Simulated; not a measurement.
# CdInS2: the cost of one run

Program: an electronic-structure code. Level of theory: DFT PBE, scalar-relativistic, plane waves, PAW. These are calculated values, not measurements.

## 1. The system as given

The structure is hexagonal, space group P6_3/mmc (No. 194). The conventional cell has a = 3.380 Å, b = 3.380 Å, c = 16.392 Å, α = 90.00°, β = 90.00°, γ = 120.00°. Cd (site symmetry -3m) has 6 S at 3.18 Å and 6 Cd at 3.38 Å in its first shell of neighbours. In (site symmetry -6m2) is surrounded by 6 S at 2.52 Å. S (site symmetry 3m) has 3 In at 2.52 Å and 3 Cd at 3.18 Å in its first shell of neighbours.

Structure file:

```cif
data_structure
_symmetry_space_group_name_H-M 'P6_3/mmc'
_symmetry_Int_Tables_number 194
_cell_length_a 3.3805
_cell_length_b 3.3805
_cell_length_c 16.3919
_cell_angle_alpha 90.000
_cell_angle_beta 90.000
_cell_angle_gamma 120.000
_cell_volume 162.22
loop_
_atom_site_label
_atom_site_type_symbol
_atom_site_symmetry_multiplicity
_atom_site_Wyckoff_symbol
_atom_site_fract_x
_atom_site_fract_y
_atom_site_fract_z
_atom_site_occupancy
Cd1 Cd 2 a 0.00000 0.00000 0.00000 1
In1 In 2 b 0.00000 0.00000 0.25000 1
S1 S 4 f 0.33333 0.66667 0.15300 1
```

This is candidate A: KNbS2 type (P6_3/mmc, No. 194).

(A quick probe on a coarse mesh, which set the mesh and smearing, is not shown.)

## 3. Coarse relaxation (candidate A)

Input file input.yaml:

```yaml
crystal:
  lattice:
    - [3.3804584479, 0.0, 0.0]
    - [-1.6902292239, 2.9275628923, 0.0]
    - [0.0, 0.0, 16.391949579]
  atoms:
    - { symbol: Cd, position: [0.0, 0.0, 0.0] }
    - { symbol: Cd, position: [0.0, 0.0, 0.5] }
    - { symbol: In, position: [0.0, 0.0, 0.25] }
    - { symbol: In, position: [0.0, 0.0, 0.75] }
    - { symbol: S, position: [0.3333333333, 0.6666666667, 0.153] }
    - { symbol: S, position: [0.6666666667, 0.3333333333, 0.653] }
    - { symbol: S, position: [0.3333333333, 0.6666666667, 0.347] }
    - { symbol: S, position: [0.6666666667, 0.3333333333, 0.847] }
basis:
  ecutwfc: 420
kpoints:
  mp_grid: { grid: [6, 6, 1] }
hamiltonian:
  xc: pbe
scf:
  occupations: { method: gaussian, width: 0.1 }
  lower_state_search: "off"
output:
  forces: true
  stress: true
  eigenvalues: true
relax:
  adjacent_minimum: "off"
  f_tol: 0.04
  max_steps: 70
  cell: { stress_tol: 0.4 }
```

Run with:

```bash
dft run input.yaml --threads 1 --pin off --max-ram 2560MiB --backend cpu --events-out ev --progress --plain --runs-dir out
```

Q: Estimate wall time and peak memory on 1 thread of Arm Neoverse V1, shared host.

About 44 s, with a peak of 0.45 GiB.
